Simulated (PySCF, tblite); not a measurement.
# C₅H₄Cl₂O: a rotation path, then NMR shifts on frames, part 2 of 2

tblite 0.8.0 and PySCF 2.14.0. Atoms count from 0.

## 5. NMR shieldings: image 5, PBE0/pcSseg-1

What the job is given:

```
{"job": {"kind": "nmr", "xc": "PBE0", "basis": "pcSseg-1", "pop": false}, "charge": 0, "multiplicity": 1}
O     -0.523100     2.222400    -0.407300
C     -0.614900     1.049200    -0.232600
C     -1.777400     0.032400    -0.235900
C     -0.694300    -0.966500     0.095300
C      0.311300    -0.071500     0.100300
C      1.771200    -0.126000     0.344000
Cl     2.472700     1.507800     0.274200
Cl     2.566800    -1.168200    -0.882000
H     -2.524900     0.197900     0.538300
H     -2.267200    -0.095500    -1.199500
H     -0.744100    -2.027000     0.262200
H      2.025100    -0.555700     1.316900
```

Method: GIAO PBE0/pcSseg-1 NMR shielding, non-relativistic, gas phase.

Output:

```text
coarse grid: 12248 points
cycle   1  E = -1187.6138145416  dE =  1.422e+00  |g| = 8.224e-01  |ddm| = 3.533e+00
cycle   2  E = -1187.1058042370  dE =  5.080e-01  |g| = 1.784e+00  |ddm| = 3.184e+00
cycle   3  E = -1187.7539466937  dE = -6.481e-01  |g| = 1.734e-01  |ddm| = 2.443e+00
cycle   4  E = -1187.7592629730  dE = -5.316e-03  |g| = 9.183e-02  |ddm| = 2.249e-01
cycle   5  E = -1187.7608621081  dE = -1.599e-03  |g| = 3.148e-02  |ddm| = 1.012e-01
cycle   6  E = -1187.7611010582  dE = -2.390e-04  |g| = 8.296e-03  |ddm| = 3.841e-02
cycle   7  E = -1187.7611155666  dE = -1.451e-05  |g| = 2.841e-03  |ddm| = 8.867e-03
cycle   8  E = -1187.7611171878  dE = -1.621e-06  |g| = 8.578e-04  |ddm| = 2.840e-03
final grid: 112232 points
cycle   9  E = -1187.8183016188  dE = -1.717e-05  |g| = 1.239e-02  |ddm| = 3.242e-02
cycle  10  E = -1187.8182082554  dE =  9.336e-05  |g| = 2.497e-02  |ddm| = 3.265e-02
cycle  11  E = -1187.8183312573  dE = -1.230e-04  |g| = 1.944e-03  |ddm| = 2.385e-02
cycle  12  E = -1187.8183319141  dE = -6.567e-07  |g| = 4.826e-04  |ddm| = 2.051e-03
cycle  13  E = -1187.8183319647  dE = -5.065e-08  |g| = 1.359e-04  |ddm| = 6.449e-04
cycle  14  E = -1187.8183319687  dE = -3.942e-09  |g| = 4.464e-05  |ddm| = 1.656e-04
cycle  15  E = -1187.8183319691  dE = -4.284e-10  |g| = 1.577e-05  |ddm| = 5.300e-05
converged SCF energy = -1187.8183319691

GIAO shielding tensors (ppm)
atom      isotropic    diamagn.    paramagn.     s11        s22        s33       span
  0 O     -275.794     397.418    -673.212   -818.603   -332.094    323.316   1141.919
  1 C        0.929     245.446    -244.517    -85.892      7.671     81.008    166.899
  2 C      134.748     255.916    -121.168    106.944    143.400    153.901     46.957
  3 C       19.034     251.292    -232.259   -102.247     -3.401    162.749    264.996
  4 C       29.451     261.722    -232.271    -68.706     56.268    100.790    169.496
  5 C      110.061     236.680    -126.619     69.625    125.671    134.888     65.262
  6 Cl     690.405    1145.125    -454.720    407.196    659.940   1004.079    596.883
  7 Cl     610.216    1145.040    -534.824    243.681    571.639   1015.327    771.647
  8 H       28.415      28.773      -0.358     25.888     26.717     32.641      6.753
  9 H       28.421      28.743      -0.322     26.013     26.704     32.545      6.532
 10 H       23.435      31.328      -7.893     17.865     24.684     27.756      9.891
 11 H       25.214      26.291      -1.077     21.014     24.943     29.684      8.670
```

Run time: 44 s. Hardware: 1 thread of AMD EPYC, shared host; peak memory 0.81 GiB.

This run: δ C1 186.0, C3 167.9, C4 157.5, C5 76.9, H10 8.28, H11 6.50 ppm.

## 6. Nuclear shieldings: image 6, PBE0/pcSseg-1

What the job is given:

```
{"job": {"kind": "nmr", "xc": "PBE0", "basis": "pcSseg-1", "pop": false}, "charge": 0, "multiplicity": 1}
O     -0.470700     2.161000    -0.652200
C     -0.588900     1.017100    -0.347900
C     -1.776200     0.035000    -0.230800
C     -0.714200    -0.948400     0.199600
C      0.312400    -0.083500     0.100600
C      1.771200    -0.150300     0.337600
Cl     2.420400     1.480900     0.627800
Cl     2.586000    -0.868700    -1.093100
H     -2.509100     0.301800     0.529100
H     -2.282000    -0.184700    -1.169300
H     -0.787800    -1.982600     0.482300
H      2.040000    -0.778300     1.190400
```

Method: GIAO PBE0/pcSseg-1 NMR shielding, non-relativistic, gas phase.

Output:

```text
coarse grid: 12248 points
cycle   1  E = -1187.6148080984  dE =  1.420e+00  |g| = 8.212e-01  |ddm| = 3.528e+00
cycle   2  E = -1187.1136456867  dE =  5.012e-01  |g| = 1.774e+00  |ddm| = 3.166e+00
cycle   3  E = -1187.7547567938  dE = -6.411e-01  |g| = 1.735e-01  |ddm| = 2.431e+00
cycle   4  E = -1187.7601171405  dE = -5.360e-03  |g| = 9.073e-02  |ddm| = 2.208e-01
cycle   5  E = -1187.7616824018  dE = -1.565e-03  |g| = 3.075e-02  |ddm| = 9.931e-02
cycle   6  E = -1187.7619103133  dE = -2.279e-04  |g| = 8.096e-03  |ddm| = 3.742e-02
cycle   7  E = -1187.7619240004  dE = -1.369e-05  |g| = 2.832e-03  |ddm| = 8.703e-03
cycle   8  E = -1187.7619256216  dE = -1.621e-06  |g| = 8.486e-04  |ddm| = 2.828e-03
final grid: 112232 points
cycle   9  E = -1187.8192823620  dE = -1.730e-05  |g| = 1.246e-02  |ddm| = 3.270e-02
cycle  10  E = -1187.8191873527  dE =  9.501e-05  |g| = 2.515e-02  |ddm| = 3.279e-02
cycle  11  E = -1187.8193124944  dE = -1.251e-04  |g| = 1.927e-03  |ddm| = 2.389e-02
cycle  12  E = -1187.8193131353  dE = -6.409e-07  |g| = 4.945e-04  |ddm| = 2.002e-03
cycle  13  E = -1187.8193131889  dE = -5.361e-08  |g| = 1.344e-04  |ddm| = 6.433e-04
cycle  14  E = -1187.8193131928  dE = -3.880e-09  |g| = 4.171e-05  |ddm| = 1.613e-04
cycle  15  E = -1187.8193131931  dE = -3.640e-10  |g| = 1.597e-05  |ddm| = 5.093e-05
converged SCF energy = -1187.8193131931

GIAO shielding tensors (ppm)
atom      isotropic    diamagn.    paramagn.     s11        s22        s33       span
  0 O     -280.823     397.535    -678.358   -829.915   -334.434    321.878   1151.793
  1 C        0.583     245.481    -244.899    -86.127      6.131     81.743    167.870
  2 C      134.813     255.925    -121.113    106.516    144.065    153.857     47.342
  3 C       22.323     251.422    -229.099    -96.142      0.657    162.455    258.597
  4 C       29.619     261.687    -232.068    -71.250     56.908    103.198    174.447
  5 C      110.664     236.816    -126.152     71.864    125.741    134.387     62.523
  6 Cl     687.769    1145.119    -457.351    398.850    656.050   1008.405    609.555
  7 Cl     607.221    1144.961    -537.740    242.523    573.448   1005.693    763.170
  8 H       28.376      28.773      -0.397     25.864     26.675     32.590      6.726
  9 H       28.439      28.744      -0.305     26.016     26.726     32.575      6.559
 10 H       23.581      31.396      -7.815     18.404     24.820     27.521      9.116
 11 H       25.343      26.617      -1.274     21.098     24.840     30.092      8.995
```

Run time: 43 s. Hardware: 1 thread of AMD EPYC, shared host; peak memory 0.81 GiB.

In short: δ C1 186.3, C3 164.6, C4 157.3, C5 76.3, H10 8.14, H11 6.37 ppm.

## 7. Nuclear shieldings: image 8, PBE0/pcSseg-1

What the job is given:

```
{"job": {"kind": "nmr", "xc": "PBE0", "basis": "pcSseg-1", "pop": false}, "charge": 0, "multiplicity": 1}
O     -0.413500     1.973700    -1.117400
C     -0.558300     0.928900    -0.567900
C     -1.774700     0.042700    -0.213800
C     -0.735000    -0.867200     0.393700
C      0.317700    -0.091800     0.078500
C      1.775000    -0.195800     0.289700
Cl     2.340700     1.185100     1.273900
Cl     2.617600    -0.190600    -1.286600
H     -2.480900     0.491700     0.482000
H     -2.313500    -0.356000    -1.071200
H     -0.831800    -1.809000     0.901400
H      2.057900    -1.112300     0.811900
```

With the program's defaults for keys left out, this is: GIAO PBE0/pcSseg-1 NMR shielding, non-relativistic, gas phase.

Output:

```text
coarse grid: 12248 points
cycle   1  E = -1187.6188051118  dE =  1.418e+00  |g| = 8.176e-01  |ddm| = 3.523e+00
cycle   2  E = -1187.1382949210  dE =  4.805e-01  |g| = 1.748e+00  |ddm| = 3.112e+00
cycle   3  E = -1187.7574138636  dE = -6.191e-01  |g| = 1.722e-01  |ddm| = 2.391e+00
cycle   4  E = -1187.7627930616  dE = -5.379e-03  |g| = 8.712e-02  |ddm| = 2.142e-01
cycle   5  E = -1187.7642373628  dE = -1.444e-03  |g| = 2.918e-02  |ddm| = 9.438e-02
cycle   6  E = -1187.7644426647  dE = -2.053e-04  |g| = 7.638e-03  |ddm| = 3.544e-02
cycle   7  E = -1187.7644546289  dE = -1.196e-05  |g| = 2.740e-03  |ddm| = 8.280e-03
cycle   8  E = -1187.7644561584  dE = -1.530e-06  |g| = 8.141e-04  |ddm| = 2.735e-03
final grid: 112232 points
cycle   9  E = -1187.8220513449  dE = -1.713e-05  |g| = 1.236e-02  |ddm| = 3.050e-02
cycle  10  E = -1187.8219591001  dE =  9.224e-05  |g| = 2.485e-02  |ddm| = 3.185e-02
cycle  11  E = -1187.8220809107  dE = -1.218e-04  |g| = 1.905e-03  |ddm| = 2.330e-02
cycle  12  E = -1187.8220815382  dE = -6.275e-07  |g| = 4.829e-04  |ddm| = 2.024e-03
cycle  13  E = -1187.8220815896  dE = -5.138e-08  |g| = 1.293e-04  |ddm| = 6.104e-04
cycle  14  E = -1187.8220815932  dE = -3.649e-09  |g| = 3.686e-05  |ddm| = 1.512e-04
cycle  15  E = -1187.8220815935  dE = -2.817e-10  |g| = 1.480e-05  |ddm| = 4.508e-05
converged SCF energy = -1187.8220815935

GIAO shielding tensors (ppm)
atom      isotropic    diamagn.    paramagn.     s11        s22        s33       span
  0 O     -284.447     397.668    -682.115   -839.021   -337.157    322.836   1161.856
  1 C        0.717     245.357    -244.640    -86.771      5.344     83.578    170.349
  2 C      135.719     256.094    -120.375    107.641    145.489    154.027     46.386
  3 C       27.154     251.709    -224.555    -88.583      8.009    162.035    250.618
  4 C       29.067     262.023    -232.955    -73.506     57.029    103.679    177.185
  5 C      111.487     237.278    -125.791     73.674    128.021    132.767     59.092
  6 Cl     648.784    1145.006    -496.223    338.179    603.445   1004.727    666.547
  7 Cl     650.352    1145.001    -494.648    341.513    604.289   1005.255    663.743
  8 H       28.433      28.822      -0.389     25.925     26.698     32.678      6.753
  9 H       28.425      28.823      -0.398     25.943     26.679     32.654      6.711
 10 H       23.755      31.527      -7.772     18.962     25.017     27.286      8.325
 11 H       25.606      26.993      -1.387     21.258     24.827     30.734      9.475
```

Run time: 42 s. Hardware: 1 thread of AMD EPYC, shared host; peak memory 0.81 GiB.

Key values: δ C1 186.2, C3 159.8, C4 157.9, C5 75.4, H10 7.96, H11 6.11 ppm.

## 8. Comparing the runs: NMR shifts

Shifts (ppm) of some atoms, chosen among heavy atoms and hydrogens apart, with basis size and wall time:

```
  frame     C3    C5   H10   H11     O0  Cl6  Cl7  functions  time
image 0  170.5  73.1  8.75  6.17  595.2  342  273        170  58 s
image 2  166.6  76.5  8.46  6.36  605.7  307  246        170  44 s
image 5  167.9  76.9  8.28  6.50  611.9  259  340        170  44 s
image 6  164.6  76.3  8.14  6.37  616.9  262  343        170  43 s
image 8  159.8  75.4  7.96  6.11  620.5  301  299        170  42 s
```

## 9. Outcome

The summary covers parts 1 to 2.

| quantity | value |
| --- | --- |
| barrier | 0.098 eV (2.3 kcal/mol) at image 5 |
| end to end (GFN2-xTB) | 0.054 eV |
| 13C shifts against TMS (PBE0/pcSseg-1, image 0) | 185.8, 170.5, 160.4, 73.1, 50.3 ppm |
| 1H shifts against TMS (PBE0/pcSseg-1, image 0) | 8.75, 6.17, 3.29, 3.28 ppm |
| 17O shifts against H2O (PBE0/pcSseg-1, image 0) | 595.2 ppm |
| 35Cl shifts against HCl (PBE0/pcSseg-1, image 0) | 342, 273 ppm |
| potential on the surface of density 0.002 e/bohr³, 1st and 99th percentile | -1.38 V and 1.46 V |
| range of the shift of Cl7 | 246 to 343 ppm |

In words: Along the band the dihedral turns by 153°, and the top (dihedral 3°) lies 2.3 kcal/mol above the start (GFN2-xTB, rough), so at room temperature this motion is fast. The top was not checked by a frequency run. C5 stands next to heavy halogen, whose spin-orbit shielding this run leaves out, so the computed shift lies too far downfield, most of all for carbon beside Br or I. Shifts at one fixed geometry are not the observed spectrum, which averages over the motion. In the first frame run (image 0): The widest tensor belongs to O0: span 1100 ppm, with a paramagnetic part of -658 ppm. At PBE0/pcSseg-1, counted by nearest atom on the grid, the HOMO lies on O0 54 %; C2, C4 about 12 % each, the LUMO on C3 34 %; C1, C4 about 15 % each. In ppm, Cl7 moves most: its shift spreads over 96 ppm, from 246 (image 2) to 343 (image 6).
